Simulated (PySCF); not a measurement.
# C5H3N3 (1,1,1-ethanetricarbonitrile): levels of theory compared

Aim: a comparison of 6 runs (B3LYP/6-31G*, CAM-B3LYP/6-31G*, M06-2X/6-31G*, PBE/6-31G*, r2SCAN/6-31G*, wB97X/6-31G*) of C5H3N3 (1,1,1-ethanetricarbonitrile). The job is set up through a Python script.

Program for the calculation: PySCF 2.14.0.

## (1) The system as given

The species is C5H3N3 (11 atoms), meant as a singlet with charge 0. SMILES: `CC(C#N)(C#N)C#N`. The coordinates come from a GFN2-xTB relaxation.

Bond lengths: C1–C2 1.542 Å, C2–C3 1.458 Å, C3–N4 1.140 Å, C2–C5 1.459 Å, C5–N6 1.140 Å, C2–C7 1.459 Å, C7–N8 1.140 Å, C1–H9 1.089 Å, C1–H10 1.088 Å, C1–H11 1.088 Å. Some angles: C1–C2–C3 110.4°, C1–C2–C5 110.4°, C1–C2–C7 110.5°, C3–C2–C5 108.5°, C3–C2–C7 108.4°, C5–C2–C7 108.4°, C2–C3–N4 179.0°, C2–C5–N6 178.8°, C2–C7–N8 179.0°, C2–C1–H9 109.8°.

## (2) The energy at B3LYP/6-31G(d) (spherical functions) (run 1)

calc.py

```python
# CC(C#N)(C#N)C#N
from pyscf import gto, dft

molecule = gto.M(
    atom=[
    ('C', (-0.790610, -0.600640, -0.779270)),
    ('C', (0.175660, 0.133420, 0.172630)),
    ('C', (1.550190, 0.003190, -0.297010)),
    ('N', (2.617940, -0.110490, -0.679560)),
    ('C', (-0.157830, 1.551720, 0.242510)),
    ('N', (-0.437930, 2.656030, 0.283830)),
    ('C', (0.092690, -0.426880, 1.516940)),
    ('N', (0.015390, -0.878420, 2.560700)),
    ('H', (-1.812830, -0.494870, -0.420280)),
    ('H', (-0.717730, -0.175580, -1.778640)),
    ('H', (-0.534950, -1.657500, -0.821850)),
],
    verbose=3,
    max_memory=1860,
    spin=0,
    basis='6-31g*',
)

ks = dft.RKS(molecule, xc='b3lyp')
ks.conv_tol = 1e-10
ks.grids.level = 5
ks.kernel()
if not ks.converged:
    ks = ks.newton().run(ks.mo_coeff, ks.mo_occ)

e_final = ks.e_tot
print(f'total energy: {e_final:.8f} hartree')
```

Launch:

```bash
OMP_NUM_THREADS=1 python calc.py
```

Log:

```text
converged SCF energy = -356.493360852446
total energy: -356.49336085 hartree
```

Run time: 71 s. Hardware: 1 thread of Intel Xeon at 2.50GHz (Skylake/Cascade Lake), shared host; peak memory 0.67 GiB.

## (3) The energy at CAM-B3LYP/6-31G(d) (spherical functions) (run 2)

input.py

```python
from pyscf import gto, dft

mol = gto.M(
    atom='''
C     -1.494036    -1.135045    -1.472607
C      0.331949     0.252127     0.326223
C      2.929435     0.006028    -0.561268
N      4.947190    -0.208796    -1.284182
C     -0.298255     2.932326     0.458277
N     -0.827568     5.019169     0.536361
C      0.175159    -0.806686     2.866601
N      0.029083    -1.659973     4.839022
H     -3.425752    -0.935169    -0.794214
H     -1.356313    -0.331798    -3.361142
H     -1.010909    -3.132221    -1.553071
''',
    max_memory=1860,
    verbose=3,
    spin=0,
    basis='6-31g*',
    unit='bohr',
)

calc0 = dft.RKS(mol, xc='cam-b3lyp')
calc0.grids.level = 5
calc0.conv_tol = 1e-10
calc0.kernel()
if not calc0.converged:
    calc0 = calc0.newton().run(calc0.mo_coeff, calc0.mo_occ)

e_final = calc0.e_tot
print(f'total energy: {e_final:.8f} hartree')
```

Launch:

```bash
OMP_NUM_THREADS=1 python input.py
```

Log:

```text
converged SCF energy = -356.314173779907
total energy: -356.31417378 hartree
```

Wall time 2.4 min (1 thread of Intel Xeon at 2.50GHz (Skylake/Cascade Lake), shared host); peak memory 0.67 GiB.

Runs 3 to 5 aren't shown in full; the table further down has their settings and results.

## (4) A single-point energy at wB97X/6-31G(d) (spherical functions) (run 6)

calc.py

```python
from pyscf import gto, dft

mol = gto.M(
    atom='''
C       -0.790610      -0.600640      -0.779270
C        0.175660       0.133420       0.172630
C        1.550190       0.003190      -0.297010
N        2.617940      -0.110490      -0.679560
C       -0.157830       1.551720       0.242510
N       -0.437930       2.656030       0.283830
C        0.092690      -0.426880       1.516940
N        0.015390      -0.878420       2.560700
H       -1.812830      -0.494870      -0.420280
H       -0.717730      -0.175580      -1.778640
H       -0.534950      -1.657500      -0.821850
''',
    max_memory=1860,
    basis='6-31g*',
    verbose=3,
)

ks = dft.RKS(mol, xc='wb97x')
ks.conv_tol = 1e-10
ks.grids.level = 5
ks.kernel()
if not ks.converged:
    ks = ks.newton().run(ks.mo_coeff, ks.mo_occ)

etot = ks.e_tot
print('E(%s) = %.9f' % ('WB97X', etot))
```

Launch:

```bash
OMP_NUM_THREADS=1 python calc.py
```

Log:

```text
converged SCF energy = -356.404706573184
E(WB97X) = -356.404706573
```

It took 2.3 min on 1 thread of Intel Xeon at 2.50GHz (Skylake/Cascade Lake), shared host; peak memory 0.66 GiB.

## (5) All runs side by side

| run | level | energy (Eh) | dipole moment (D) | HOMO energy (eV) | LUMO energy (eV) | wall time |
| --- | --- | --- | --- | --- | --- | --- |
| 1 | B3LYP/6-31G* (spherical functions) | -356.493361 | 3.79 | -10.14 | -1.03 | 71 s |
| 2 | CAM-B3LYP/6-31G* (spherical functions) | -356.314174 | 3.83 | -11.85 | 0.43 | 2.4 min |
| 3 | M06-2X/6-31G* (spherical functions) | -356.363633 | 3.81 | -11.81 | 0.24 | 1.9 min |
| 4 | PBE/6-31G* (spherical functions) | -356.063321 | 3.71 | -8.98 | -1.84 | 65 s |
| 5 | r2SCAN/6-31G* (spherical functions) | -356.287939 | 3.86 | -9.41 | -1.76 | 1.8 min |
| 6 | wB97X/6-31G* (spherical functions) | -356.404707 | 3.85 | -12.95 | 1.46 | 2.3 min |

## (6) Summary of results

| quantity | value |
| --- | --- |
| run 6: total energy | -356.40471 Eh |
| run 6: dipole moment | 3.85 D |
| run 6: HOMO energy | -12.95 eV |
| run 6: LUMO energy | 1.46 eV |
| run 6: HOMO–LUMO gap | 14.42 eV |

**Reading.** The dipole moment (its size) runs from 3.71 D (PBE/6-31G*) to 3.86 D (r2SCAN/6-31G*). The HOMO–LUMO gap runs from 7.15 eV (PBE/6-31G*) to 14.42 eV (wB97X/6-31G*). Totals of different functionals can't be ranked against each other. All runs together took 11 min, the longest 2.4 min.
